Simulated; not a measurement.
# WF₃ (doublet): geometry optimisation

Method: UKS PBE0/def2-TZVP; program: unnamed code, Gaussian basis.

## Step 1: Starting geometry

4 atoms, charge 0, spin multiplicity 2.

Atoms are counted from 1 here; the program's logs count them from 0.

Bond lengths: W1–F2 1.889 Å, W1–F3 1.889 Å, W1–F4 1.738 Å. Angles: F2–W1–F3 77.0°, F2–W1–F4 141.5°, F3–W1–F4 141.5°.

The start was built by rule and, where that kept it together, relaxed with GFN2-xTB. Sticks and bond lists go by distance. No spin-orbit coupling is included. Elements past krypton take def2 core potentials. 

## Step 2: The run

Input file in.yaml:

```yaml
crystal:
  periodic: [false, false, false]
  atoms:
    - {symbol: W, position_ang: [-0.047324, -0.083605, -0.002709]}
    - {symbol: F, position_ang: [1.704485, 0.622570, 0.039997]}
    - {symbol: F, position_ang: [-0.343466, 1.781868, 0.037919]}
    - {symbol: F, position_ang: [-0.903083, -1.595428, -0.051700]}
basis:
  gaussian: {orbitals: def2-TZVP}
magnetization: {spin_polarized: true, initial_magnetization: 1}
hamiltonian: {xc: pbe0}
relax: {f_tol: 0.004, max_steps: 80}
```

Started as:

```bash
dft run in.yaml --threads 1 --pin off --events-out ev --progress --plain --max-ram 2176MiB
```

Q: Estimate wall time and peak memory on 1 thread of AMD EPYC 9R45, shared host.

About 63 s, with a peak of 0.43 GiB.
